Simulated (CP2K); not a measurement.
**PM6 run of AlSiNH6O (SMILES O[SiH2][NH][AlH2])**

What is the vertical singlet–triplet gap of AlSiNH6O at PM6? 

The results are computed with CP2K 2026.2.

2 further runs of the same task are left out: 1 that didn't finish, 1 set aside as unsound or not needed.

### Step 1. The molecule

AlSiNH6O has 10 atoms, charge 0, and is taken as a singlet. As SMILES, `O[SiH2][NH][AlH2]`. The shape is that of a PBE0-D4/def2-TZVP optimisation. This is one conformer, not always the lowest.

Bond lengths: O1–Si2 1.650 Å, Si2–N3 1.711 Å, N3–Al4 1.785 Å, O1–H5 0.958 Å, Si2–H6 1.486 Å, Si2–H7 1.491 Å, N3–H8 1.013 Å, Al4–H9 1.580 Å, Al4–H10 1.583 Å. Some angles: O1–Si2–N3 109.6°, Si2–N3–Al4 128.8°, O1–Si2–H6 111.3°, O1–Si2–H7 107.7°, N3–Si2–H6 106.5°, N3–Si2–H7 112.1°, Si2–O1–H5 117.1°, Si2–N3–H8 114.7°, Al4–N3–H8 116.5°, N3–Al4–H9 118.3°.

### Step 2. The energy at PM6

Contents of molecule.xyz:

```xyz
10

O     -1.817400    -0.693800    -1.056500
Si    -0.576600     0.373900    -0.851600
N      0.693300    -0.382300     0.009600
Al     1.233300    -0.094800     1.686300
H     -2.399800    -0.547900    -1.803100
H     -1.000200     1.543800    -0.039500
H     -0.142800     0.831300    -2.203200
H      1.159400    -1.127800    -0.493000
H      0.508400     1.030600     2.525200
H      2.425400    -0.984200     2.228700
```

Contents of gas.inp:

```
&GLOBAL
 PROJECT gas
 RUN_TYPE ENERGY
 PRINT_LEVEL MEDIUM
&END GLOBAL

&FORCE_EVAL
 METHOD QS
 &DFT
  # Quickstep
  &QS
   METHOD PM6
   EPS_DEFAULT 1.0E-10
   &SE
    &COULOMB
     CUTOFF [angstrom] 50
     RC_RANGE [angstrom] 0
    &END COULOMB
    &EXCHANGE
     CUTOFF [angstrom] 50
     RC_RANGE [angstrom] 0
    &END EXCHANGE
   &END SE
  &END QS
  &POISSON
   PERIODIC NONE
   POISSON_SOLVER ANALYTIC
  &END POISSON
  # SCF settings
  &SCF
   SCF_GUESS ATOMIC
   EPS_SCF 1.0E-07
   MAX_SCF 150
   ADDED_MOS 2
   &DIAGONALIZATION
    ALGORITHM STANDARD
   &END DIAGONALIZATION
   &MIXING
    METHOD DIRECT_P_MIXING
    ALPHA 0.4
   &END MIXING
  &END SCF
  # extra output
  &PRINT
   &MOMENTS
    PERIODIC F
    REFERENCE COM
    MAX_MOMENT 1
   &END MOMENTS
   &MO ON
    ENERGIES T
    OCCUPATION_NUMBERS T
    NDIGITS 6
    &EACH
     QS_SCF 0
    &END EACH
    ADD_LAST NUMERIC
   &END MO
   &HIRSHFELD OFF
   &END HIRSHFELD
  &END PRINT
 &END DFT
 # structure
 &SUBSYS
  &CELL
   ABC 20.8 18.7 20.7
   PERIODIC NONE
  &END CELL
  &TOPOLOGY
   COORD_FILE_NAME molecule.xyz
   COORD_FILE_FORMAT XYZ
   &CENTER_COORDINATES
   &END CENTER_COORDINATES
  &END TOPOLOGY
 &END SUBSYS
&END FORCE_EVAL
```

Run with:

```bash
$ OMP_NUM_THREADS=1 cp2k.psmp gas.inp > gas.out
```

The program printed:

```text
CP2K| version string:                                       CP2K version 2026.2
[...]
 GLOBAL| Method name                                                        CP2K
[...]
 GLOBAL| Run type                                                         ENERGY
[...]
                             - Atoms:                                         10
[...]
                             - Spherical basis functions:                     32
[...]
 Number of electrons:                                                         24
[...]
     1 P_Mix/Diag. 0.40E+00    0.0     0.65115148       -18.7810883709 -1.88E+01
[...]
    19 DIIS/Diag.  0.34E-07    0.0     0.00000007       -24.8919307254 -6.29E-13
  *** SCF run converged in    19 steps ***
  Core-core repulsion energy [eV]:                           1230.29735903734195
  Core Hamiltonian energy [eV]:                             -1112.49967129014658
  Two-electron integral energy [eV]:                        -1590.28313929167393
  Electronic energy [eV]:                                   -1907.64124093598366
  Total energy [eV]:                                         -677.34388189864160
  Atomic reference energy [eV]:                               675.23695441000712
  Heat of formation [kcal/mol]:                               -48.58690597953185
[...]
 SE_DIPOLE| Moment [Debye]         -0.55837062       0.29276630       0.79372455
 SE_DIPOLE| Derivative [a.u.]       0.00000000       0.00000000       0.00000000
 ENERGY| Total FORCE_EVAL ( QS ) energy [hartree]            -24.891930725362311
[...]
```

Wall time 0.2 s (1 thread of Arm Neoverse V2, shared host).

### Step 3. The triplet

molecule.xyz is that of step 2.

Contents of mol.inp:

```
&GLOBAL
  PROJECT mol
  RUN_TYPE ENERGY
  PRINT_LEVEL MEDIUM
&END GLOBAL

&FORCE_EVAL
  METHOD Quickstep
  &DFT
    CHARGE 0
    MULTIPLICITY 3
    LSD T
    &QS
      METHOD PM6
      EPS_DEFAULT 1.0E-10
      &SE
        &COULOMB
          CUTOFF [angstrom] 50
          RC_RANGE [angstrom] 0
        &END COULOMB
        &EXCHANGE
          CUTOFF [angstrom] 50
          RC_RANGE [angstrom] 0
        &END EXCHANGE
      &END SE
    &END QS
    &POISSON
      PERIODIC NONE
      POISSON_SOLVER ANALYTIC
    &END POISSON
    &SCF
      SCF_GUESS ATOMIC
      EPS_SCF 1.0E-07
      MAX_SCF 150
      ADDED_MOS 2
      &DIAGONALIZATION
        ALGORITHM STANDARD
      &END DIAGONALIZATION
      &MIXING
        METHOD DIRECT_P_MIXING
        ALPHA 0.4
      &END MIXING
    &END SCF
    &PRINT
      &MOMENTS
        PERIODIC F
        REFERENCE COM
        MAX_MOMENT 1
      &END MOMENTS
      &MO ON
        ENERGIES T
        OCCUPATION_NUMBERS T
        NDIGITS 6
        &EACH
          QS_SCF 0
        &END EACH
        ADD_LAST NUMERIC
      &END MO
      &HIRSHFELD OFF
      &END HIRSHFELD
    &END PRINT
  &END DFT
  &SUBSYS
    &CELL
      ABC [angstrom] 20.8 18.7 20.7
      PERIODIC NONE
    &END CELL
    &TOPOLOGY
      COORD_FILE_NAME molecule.xyz
      COORD_FILE_FORMAT XYZ
      &CENTER_COORDINATES
      &END CENTER_COORDINATES
    &END TOPOLOGY
  &END SUBSYS
&END FORCE_EVAL
```

Run with:

```bash
$ OMP_NUM_THREADS=1 cp2k.psmp mol.inp > mol.out
```

The program printed:

```text
CP2K| version string:                                       CP2K version 2026.2
[...]
 GLOBAL| Method name                                                        CP2K
[...]
 GLOBAL| Run type                                                         ENERGY
[...]
                             - Atoms:                                         10
[...]
                             - Spherical basis functions:                     32
[...]
 Number of electrons:                                                         13
[...]
     1 P_Mix/Diag. 0.40E+00    0.0     0.39767288       -18.7810883709 -1.88E+01
[...]
    42 DIIS/Diag.  0.66E-07    0.0     0.00000010       -24.7255285310 -1.63E-13
  *** SCF run converged in    42 steps ***
  Core-core repulsion energy [eV]:                           1230.29735903734195
  Core Hamiltonian energy [eV]:                             -1096.14031813948895
  Two-electron integral energy [eV]:                        -1613.94577762337440
  Electronic energy [eV]:                                   -1903.11320695117615
  Total energy [eV]:                                         -672.81584791383409
  Atomic reference energy [eV]:                               675.23695441000712
  Heat of formation [kcal/mol]:                                55.83204658467980
[...]
 SE_DIPOLE| Moment [Debye]         -2.59983615       1.19172821      -1.02140628
 SE_DIPOLE| Derivative [a.u.]       0.00000000       0.00000000       0.00000000
 ENERGY| Total FORCE_EVAL ( QS ) energy [hartree]            -24.725528531020529
[...]
```

Run time: 0.26 s. Hardware: 1 thread of Arm Neoverse V2, shared host.

### Step 4. Results

At PM6:

| quantity | value |
| --- | --- |
| singlet: total energy | -24.89193 Eh |
| singlet: dipole moment | 1.01 D |
| singlet: HOMO energy | -10.25 eV |
| singlet: LUMO energy | 0.55 eV |
| singlet: HOMO–LUMO gap | 10.81 eV |
| singlet: heat of formation | -48.6 kcal/mol |
| triplet: total energy | -24.72553 Eh |
| triplet: dipole moment | 3.04 D |
| triplet: HOMO energy (highest over α and β) | -5.26 eV |
| triplet: LUMO energy (lowest over α and β) | -3.12 eV |
| triplet: heat of formation | 55.8 kcal/mol |
| vertical energy of the triplet above the singlet | 4.528 eV |

**Reading.** At this shape the triplet lies 4.53 eV (104 kcal/mol) above the singlet.
